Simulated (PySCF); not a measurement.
# C3HBrO: NMR shieldings, spin-spin couplings, relativistic core levels

What do calculations give for the NMR shieldings, spin-spin couplings, relativistic core levels of C3HBrO (`O=c1cc1Br`)?

Computed with PySCF 2.14.0 and routines of our own; the level stands in each step. Atoms count from 0.

## 1. The system as given

6 atoms, charge 0, multiplicity 1; geometry from: GFN2-xTB.

## 2. Optimising the geometry at PBE0-D3(BJ)/def2-SVP

Job settings and geometry (Å):

```
{"job": {"xc": "PBE0", "basis": "def2-SVP", "d3": "d3bj", "grid": 1, "maxiter": 30, "shake": 0.01, "kind": "geom"}, "charge": 0, "multiplicity": 1}
O     -1.197570     1.617640     0.563250
C     -0.600320     0.681760     0.245620
C     -0.477860    -0.703640    -0.090280
C      0.693080     0.061350    -0.095090
Br     2.480040    -0.017320    -0.406750
H     -0.873200    -1.669810    -0.235110
```

Command:

```bash
> OMP_NUM_THREADS=1 python heavy_run.py task.json out
```

This one command runs all jobs of the session in turn.

Log:

```text
step   0  E = -2763.23819205  max force = 0.060252
step   1  E = -2763.22993855  max force = 0.035865
step   2  E = -2763.24014092  max force = 0.021169
step   3  E = -2763.24466329  max force = 0.009984
step   4  E = -2763.24542170  max force = 0.002163
step   5  E = -2763.24545869  max force = 0.000721
step   6  E = -2763.24546281  max force = 0.000438
optimisation converged
```

Wall time 14 s (1 thread of AMD EPYC 9R45, shared host); peak memory 0.4 GiB.

The steps of the relaxation: (the energy doesn't fall at every step)

```csv
step,energy from step 0 (eV),largest force component (eV/Å)
0,0.0000,3.0983
1,0.2246,1.8443
2,-0.0530,1.0886
3,-0.1761,0.5134
4,-0.1967,0.1112
5,-0.1977,0.0371
6,-0.1978,0.0225
```

Close pairs (by a distance rule), those that changed most:

```csv
bond,before (Å),after (Å),change (Å)
C2–C3,1.399,1.343,-0.056
C2–H5,1.054,1.092,+0.038
O0–C1,1.155,1.192,+0.037
C1–C3,1.474,1.440,-0.034
C3–Br4,1.816,1.845,+0.029
C1–C2,1.431,1.440,+0.009
```

The next job starts from the end point, and lists it.

```csv
at the end point,value
point group (found at 0.08 Å tolerance),Cs
"rotational constants (GHz, main isotopes)","13.217, 1.524, 1.367"
dipole moment (D),3.40
```

## 3. NMR shieldings: PBE0/pcJ-1 Br:dyall-v2z, spin–orbit

Job settings and geometry (Å):

```
{"job": {"kind": "hnmr", "xc": "PBE0", "basis": {"default": "pcJ-1", "Br": "dyall-v2z"}, "rel": "so"}, "charge": 0, "multiplicity": 1}
O     -0.803530     1.754510     0.891607
C     -0.344068     0.754429     0.433826
C      0.285645    -0.532192     0.578042
C      0.019372    -0.101427    -0.665908
Br     0.163777    -0.570504    -2.444116
H      0.703319    -1.335615     1.188251
```

Method: PBE0/pcJ-1 Br:dyall-v2z GIAO NMR shielding, X2C with spin-orbit coupling, screened-nuclear two-electron part, Gaussian nuclei, gas phase.

Log:

```text
spin-free SCF
coarse grid: 30528 points
cycle   1  E = -2795.8230351584  dE =  9.912e-01  |g| = 8.119e-01  |ddm| = 2.545e+00
cycle   2  E = -2795.1132445583  dE =  7.098e-01  |g| = 2.013e+00  |ddm| = 3.019e+00
cycle   3  E = -2795.9452881063  dE = -8.320e-01  |g| = 9.839e-02  |ddm| = 2.433e+00
cycle   4  E = -2795.9462527453  dE = -9.646e-04  |g| = 8.542e-02  |ddm| = 2.044e-01
cycle   5  E = -2795.9478764646  dE = -1.624e-03  |g| = 2.977e-02  |ddm| = 1.034e-01
cycle   6  E = -2795.9480644646  dE = -1.880e-04  |g| = 5.161e-03  |ddm| = 2.333e-02
cycle   7  E = -2795.9480678517  dE = -3.387e-06  |g| = 1.850e-03  |ddm| = 4.671e-03
final grid: 63280 points
cycle   8  E = -2795.9482277103  dE =  7.870e-07  |g| = 2.859e-03  |ddm| = 4.828e-03
cycle   9  E = -2795.9482239263  dE =  3.784e-06  |g| = 5.155e-03  |ddm| = 6.814e-03
cycle  10  E = -2795.9482291177  dE = -5.191e-06  |g| = 6.323e-04  |ddm| = 4.824e-03
cycle  11  E = -2795.9482291675  dE = -4.973e-08  |g| = 1.463e-04  |ddm| = 4.985e-04
cycle  12  E = -2795.9482291702  dE = -2.762e-09  |g| = 8.618e-05  |ddm| = 1.817e-04
converged SCF energy = -2795.9482291702
two-component SCF
cycle   1  E = -2795.8814194864  dE = -2.796e+03  |FDS-SDF| = 2.194e+01
cycle   2  E = -2796.0261315675  dE = -1.447e-01  |FDS-SDF| = 9.660e-02
cycle   3  E = -2796.0262689453  dE = -1.374e-04  |FDS-SDF| = 4.179e-03
cycle   4  E = -2796.0262797986  dE = -1.085e-05  |FDS-SDF| = 2.031e-03
cycle   5  E = -2796.0262812553  dE = -1.457e-06  |FDS-SDF| = 1.106e-03
cycle   6  E = -2796.0262818885  dE = -6.331e-07  |FDS-SDF| = 4.399e-04
cycle   7  E = -2796.0262819437  dE = -5.527e-08  |FDS-SDF| = 1.717e-04
cycle   8  E = -2796.0262819531  dE = -9.396e-09  |FDS-SDF| = 5.216e-05
converged, E = -2796.0262819531

Field gradients (au) and densities at the nuclei (bohr^-3)
atom        Vxx        Vyy        Vzz        centre      nuclear mean
  0 O      0.5899     0.7794    -1.3693        311.328        311.318
  1 C     -0.1461    -0.2097     0.3559        125.913        125.911
  2 C     -0.0677    -0.2938     0.3615        125.980        125.978
  3 C      0.2486     0.2959    -0.5445        126.012        126.010
  4 Br    -3.4654    -4.9551     8.4204      40817.857      40758.104
  5 H     -0.1464    -0.1521     0.2985          0.451          0.451
without picture change
  4 Br                           8.7050                     66241.469

Core orbital energies (eV)
atom   shell        mean    spread
  4 Br 1s       -13365.823   0.000
  4 Br 2s        -1755.142   0.000
  4 Br 3s         -248.155   0.000
  4 Br 4s          -23.409   0.000
  4 Br 2p1/2     -1578.763   0.000
  4 Br 2p3/2     -1531.412   0.073
  4 Br 3p1/2      -186.450   0.000
  4 Br 3p3/2      -179.507   0.250
  4 Br 3d3/2       -72.525   0.280
  4 Br 3d5/2       -71.431   0.378

Shielding tensors (ppm)
atom      isotropic    diamagn.    paramagn.     s11        s22        s33       span
  0 O        13.93      396.56     -382.63    -202.67    -163.07     407.51     610.18
  1 C        37.91      245.69     -207.79     -85.17      82.18     116.71     201.87
  2 C        17.90      256.21     -238.31     -83.30     -41.39     178.38     261.68
  3 C        39.06      249.93     -210.86     -51.39     -11.18     179.75     231.15
  4 Br     2219.00     2987.07     -768.07    1370.64    2382.44    2903.92    1533.28
  5 H        22.21       29.13       -6.93      20.62      21.88      24.11       3.49
```

It took 36 s on 1 thread of AMD EPYC 9R45, shared host; peak memory 1.4 GiB.

In short:

```csv
quantity,value
energy from spin-orbit coupling,-0.0781 Eh
```

## 4. Spin-spin couplings: PBE0/pcJ-1 Br:dyall-v2z, spin–orbit

Job settings and geometry (Å):

```
{"job": {"kind": "hj", "xc": "PBE0", "basis": {"default": "pcJ-1", "Br": "dyall-v2z"}, "rel": "so", "atoms": [4]}, "charge": 0, "multiplicity": 1}
O     -0.803530     1.754510     0.891607
C     -0.344068     0.754429     0.433826
C      0.285645    -0.532192     0.578042
C      0.019372    -0.101427    -0.665908
Br     0.163777    -0.570504    -2.444116
H      0.703319    -1.335615     1.188251
```

Level: PBE0/pcJ-1 Br:dyall-v2z indirect spin-spin coupling, X2C with spin-orbit coupling, screened-nuclear two-electron part, Gaussian nuclei, gas phase.

Log:

```text
spin-free SCF
coarse grid: 30528 points
cycle   1  E = -2795.8230351584  dE =  9.912e-01  |g| = 8.119e-01  |ddm| = 2.545e+00
cycle   2  E = -2795.1132445583  dE =  7.098e-01  |g| = 2.013e+00  |ddm| = 3.019e+00
cycle   3  E = -2795.9452881063  dE = -8.320e-01  |g| = 9.839e-02  |ddm| = 2.433e+00
cycle   4  E = -2795.9462527453  dE = -9.646e-04  |g| = 8.542e-02  |ddm| = 2.044e-01
cycle   5  E = -2795.9478764646  dE = -1.624e-03  |g| = 2.977e-02  |ddm| = 1.034e-01
cycle   6  E = -2795.9480644646  dE = -1.880e-04  |g| = 5.161e-03  |ddm| = 2.333e-02
cycle   7  E = -2795.9480678517  dE = -3.387e-06  |g| = 1.850e-03  |ddm| = 4.671e-03
final grid: 63280 points
cycle   8  E = -2795.9482277103  dE =  7.870e-07  |g| = 2.859e-03  |ddm| = 4.828e-03
cycle   9  E = -2795.9482239263  dE =  3.784e-06  |g| = 5.155e-03  |ddm| = 6.814e-03
cycle  10  E = -2795.9482291177  dE = -5.191e-06  |g| = 6.323e-04  |ddm| = 4.824e-03
cycle  11  E = -2795.9482291675  dE = -4.973e-08  |g| = 1.463e-04  |ddm| = 4.985e-04
cycle  12  E = -2795.9482291702  dE = -2.762e-09  |g| = 8.618e-05  |ddm| = 1.817e-04
converged SCF energy = -2795.9482291702
two-component SCF
cycle   1  E = -2795.8814194864  dE = -2.796e+03  |FDS-SDF| = 2.194e+01
cycle   2  E = -2796.0261315675  dE = -1.447e-01  |FDS-SDF| = 9.660e-02
cycle   3  E = -2796.0262689453  dE = -1.374e-04  |FDS-SDF| = 4.179e-03
cycle   4  E = -2796.0262797986  dE = -1.085e-05  |FDS-SDF| = 2.031e-03
cycle   5  E = -2796.0262812553  dE = -1.457e-06  |FDS-SDF| = 1.106e-03
cycle   6  E = -2796.0262818885  dE = -6.331e-07  |FDS-SDF| = 4.399e-04
cycle   7  E = -2796.0262819437  dE = -5.527e-08  |FDS-SDF| = 1.717e-04
cycle   8  E = -2796.0262819531  dE = -9.396e-09  |FDS-SDF| = 5.216e-05
converged, E = -2796.0262819531

Indirect spin-spin couplings
  i        j     bonds      J/Hz   K/1e19 T2/J   anisotropy/Hz
  4  79Br   0  17O    3        2.30       -5.61        40.5
  4  79Br   1  13C    2      -15.99      -21.05       -31.2
  4  79Br   2  13C    2      -31.29      -41.20        62.7
  4  79Br   3  13C    1     -392.80     -517.18      -130.6
  4  79Br   5   1H    3        3.06        1.01        30.2
```

Run time: 28 s. Hardware: 1 thread of AMD EPYC 9R45, shared host; peak memory 0.91 GiB.

Key values:

```csv
quantity,value
energy from spin-orbit coupling,-0.0781 Eh
```

## 5. Relativistic core levels: PBE0/pcJ-1 Br:dyall-v2z, spin–orbit

Job settings and geometry (Å):

```
{"job": {"kind": "hxps", "xc": "PBE0", "basis": {"default": "pcJ-1", "Br": "dyall-v2z"}, "rel": "so", "holes": [[4, "3d"]]}, "charge": 0, "multiplicity": 1}
O     -0.803530     1.754510     0.891607
C     -0.344068     0.754429     0.433826
C      0.285645    -0.532192     0.578042
C      0.019372    -0.101427    -0.665908
Br     0.163777    -0.570504    -2.444116
H      0.703319    -1.335615     1.188251
```

Method: PBE0/pcJ-1 Br:dyall-v2z core ionisation, delta-SCF with one localised hole, X2C with spin-orbit coupling, screened-nuclear two-electron part, Gaussian nuclei, gas phase.

Log:

```text
spin-free SCF
coarse grid: 30528 points
cycle   1  E = -2795.8230351584  dE =  9.912e-01  |g| = 8.119e-01  |ddm| = 2.545e+00
cycle   2  E = -2795.1132445583  dE =  7.098e-01  |g| = 2.013e+00  |ddm| = 3.019e+00
cycle   3  E = -2795.9452881063  dE = -8.320e-01  |g| = 9.839e-02  |ddm| = 2.433e+00
cycle   4  E = -2795.9462527453  dE = -9.646e-04  |g| = 8.542e-02  |ddm| = 2.044e-01
cycle   5  E = -2795.9478764646  dE = -1.624e-03  |g| = 2.977e-02  |ddm| = 1.034e-01
cycle   6  E = -2795.9480644646  dE = -1.880e-04  |g| = 5.161e-03  |ddm| = 2.333e-02
cycle   7  E = -2795.9480678517  dE = -3.387e-06  |g| = 1.850e-03  |ddm| = 4.671e-03
final grid: 63280 points
cycle   8  E = -2795.9482277103  dE =  7.870e-07  |g| = 2.859e-03  |ddm| = 4.828e-03
cycle   9  E = -2795.9482239263  dE =  3.784e-06  |g| = 5.155e-03  |ddm| = 6.814e-03
cycle  10  E = -2795.9482291177  dE = -5.191e-06  |g| = 6.323e-04  |ddm| = 4.824e-03
cycle  11  E = -2795.9482291675  dE = -4.973e-08  |g| = 1.463e-04  |ddm| = 4.985e-04
cycle  12  E = -2795.9482291702  dE = -2.762e-09  |g| = 8.618e-05  |ddm| = 1.817e-04
converged SCF energy = -2795.9482291702
two-component SCF
cycle   1  E = -2795.8814194864  dE = -2.796e+03  |FDS-SDF| = 2.194e+01
cycle   2  E = -2796.0261315675  dE = -1.447e-01  |FDS-SDF| = 9.660e-02
cycle   3  E = -2796.0262689453  dE = -1.374e-04  |FDS-SDF| = 4.179e-03
cycle   4  E = -2796.0262797986  dE = -1.085e-05  |FDS-SDF| = 2.031e-03
cycle   5  E = -2796.0262812553  dE = -1.457e-06  |FDS-SDF| = 1.106e-03
cycle   6  E = -2796.0262818885  dE = -6.331e-07  |FDS-SDF| = 4.399e-04
cycle   7  E = -2796.0262819437  dE = -5.527e-08  |FDS-SDF| = 1.717e-04
cycle   8  E = -2796.0262819531  dE = -9.396e-09  |FDS-SDF| = 5.216e-05
converged, E = -2796.0262819531

Field gradients (au) and densities at the nuclei (bohr^-3)
atom        Vxx        Vyy        Vzz        centre      nuclear mean
  0 O      0.5899     0.7794    -1.3693        311.328        311.318
  1 C     -0.1461    -0.2097     0.3559        125.913        125.911
  2 C     -0.0677    -0.2938     0.3615        125.980        125.978
  3 C      0.2486     0.2959    -0.5445        126.012        126.010
  4 Br    -3.4654    -4.9551     8.4204      40817.857      40758.104
  5 H     -0.1464    -0.1521     0.2985          0.451          0.451
without picture change
  4 Br                           8.7050                     66241.469

Core orbital energies (eV)
atom   shell        mean    spread
  4 Br 1s       -13365.823   0.000
  4 Br 2s        -1755.142   0.000
  4 Br 3s         -248.155   0.000
  4 Br 4s          -23.409   0.000
  4 Br 2p1/2     -1578.763   0.000
  4 Br 2p3/2     -1531.412   0.073
  4 Br 3p1/2      -186.450   0.000
  4 Br 3p3/2      -179.507   0.250
  4 Br 3d3/2       -72.525   0.280
  4 Br 3d5/2       -71.431   0.378

hole in 3d5/2 of atom 4
cycle   1  E = -2792.8355608010  dE = -2.793e+03  |FDS-SDF| = 2.206e+00
cycle   2  E = -2792.7542126363  dE =  8.135e-02  |FDS-SDF| = 2.380e+00
cycle   3  E = -2793.1543952862  dE = -4.002e-01  |FDS-SDF| = 5.040e-01
cycle   4  E = -2793.1963255836  dE = -4.193e-02  |FDS-SDF| = 2.135e-01
cycle   5  E = -2793.2051187230  dE = -8.793e-03  |FDS-SDF| = 5.232e-02
cycle   6  E = -2793.2056855010  dE = -5.668e-04  |FDS-SDF| = 1.533e-02
cycle   7  E = -2793.2057364467  dE = -5.095e-05  |FDS-SDF| = 6.283e-03
cycle   8  E = -2793.2057481109  dE = -1.166e-05  |FDS-SDF| = 1.152e-03
cycle   9  E = -2793.2057497404  dE = -1.630e-06  |FDS-SDF| = 5.833e-04
cycle  10  E = -2793.2057499175  dE = -1.771e-07  |FDS-SDF| = 2.323e-04
cycle  11  E = -2793.2057499630  dE = -4.545e-08  |FDS-SDF| = 8.685e-05
converged, E = -2793.2057499630

Core binding energies (eV)
atom   line    delta-SCF   -orbital   splitting
  4 Br 3d5/2      76.938      71.43     1.094
```

Run time: 24 s. Hardware: 1 thread of AMD EPYC 9R45, shared host; peak memory 0.97 GiB.

From this job:

```csv
quantity,value
energy from spin-orbit coupling,-0.0781 Eh
```

(Continued in part 2 of 2.)
